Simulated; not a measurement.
Debugging a single point in a Gaussian basis of C2H7AlOSi, SMILES [CH3][AlH][SiH2]C=O (unnamed code's Python interface).

The script reads `c2h7alosi.xyz`:
```text
12

C    -1.86480    0.29310    0.89080
Al   -0.10990   -0.36660    1.32850
Si    1.53390   -0.41360   -0.34620
C     0.95030    0.25080   -1.91290
O     0.45740    1.37630   -1.98080
H    -2.35370   -0.25900    0.06460
H    -2.53750    0.29060    1.77970
H    -1.78650    1.40820    0.53510
H     0.21340   -0.86510    2.84830
H     2.70860    0.41480    0.11140
H     2.00300   -1.80130   -0.51130
H     0.86290   -0.38350   -2.77310
```

Script `run_energy.py`:
```python
'''Electronic structure of the C2H7AlOSi molecule.'''

from pathlib import Path

import dft as az

geometry = az.Crystal.molecule_from_extxyz('c2h7alosi.xyz')

calc = geometry
calc = calc.basis(gaussian='6-31G*')
calc = calc.functional('LC-wPBE')
calc = calc.orbitals()
outcome = calc.run(threads=1, backend='cpu', runs_dir='runs')
report = outcome.report

print(f'E = {report["free_energy_ev"]:.6f} eV = {report["free_energy_ev"] / 27.211386246:.7f} Ha')
print('converged:', report['converged'], ' doubts:', report['published_state_doubts'] or 'none')

field = report['mean_field']
print('<S^2> =', round(abs(field['state']['spin_squared']), 4), ' relativity:', field['relativity'])
print('passes:', field['passes'])
if 'symmetry' in field:
    print('occupied orbitals by irrep:', field['symmetry']['occupied'])

lines = Path(report['orbitals_path']).read_text().splitlines()
field_of = lambda key: [line.split('=')[1].strip() for line in lines if line.startswith(key)]
orbitals = [(27.211386 * float(e), s, float(n)) for e, s, n in zip(field_of('Ene='), field_of('Spin='), field_of('Occup='))]
homo = max(e for e, _, n in orbitals if n > 0.5)
lumo = min(e for e, _, n in orbitals if n < 0.5)
for e, spin, n in sorted(orbitals):
    if homo - 10 < e < lumo + 5:
        print(f'{spin:6s} {e:10.3f} eV  occupation {n:.0f}')
```

`python run_energy.py` gives:
```text
Traceback (most recent call last):
  File "run_energy.py", line 10, in <module>
    calc = calc.basis(gaussian='6-31G*')
           ^^^^^^^^^^
AttributeError: 'Crystal' object has no attribute 'basis'
```

Find the fault and give the corrected script.

The fault: settings are called on the crystal, without .calculation(). The correction:

```diff
--- before
+++ after
@@ -8,3 +8,3 @@
 
-calc = geometry
+calc = geometry.calculation()
 calc = calc.basis(gaussian='6-31G*')
```

With that change:

```console
$ python run_energy.py
E = -18699.896280 eV = -687.2085131 Ha
converged: True  doubts: none
<S^2> = 0.0  relativity: none
passes: {'evaluations': 17, 'products': 16}
occupied orbitals by irrep: [{'A': 27}, {'A': 27}]
Alpha     -18.322 eV  occupation 2
Alpha     -15.817 eV  occupation 2
Alpha     -14.631 eV  occupation 2
Alpha     -14.419 eV  occupation 2
Alpha     -14.074 eV  occupation 2
Alpha     -13.642 eV  occupation 2
Alpha     -13.632 eV  occupation 2
Alpha     -12.618 eV  occupation 2
Alpha     -10.988 eV  occupation 2
Alpha     -10.147 eV  occupation 2
Alpha      -9.586 eV  occupation 2
Alpha       0.327 eV  occupation 0
Alpha       0.922 eV  occupation 0
Alpha       2.426 eV  occupation 0
Alpha       3.365 eV  occupation 0
Alpha       3.816 eV  occupation 0
Alpha       4.427 eV  occupation 0
Alpha       5.073 eV  occupation 0
```

Total energies depend on the basis set; only differences at equal settings carry meaning. The geometry is a force-field or estimated start, not a minimum of this method, and the basis set is short of its limit. Alpha marks a spatial orbital of a restricted run, filled by both spins. Levels such as HOMO and LUMO are orbital energies: with these approximate functionals they aren't the ionisation energy and electron affinity, and their gap isn't the fundamental gap. Hardware and time: 4 s on 1 thread of Intel(R) Xeon(R) Platinum 8375C CPU @ 2.90GHz (Ice Lake), on a shared host, peak memory 0.24 GiB.

(Lines on the test bed's own set-up are left out of the output.)
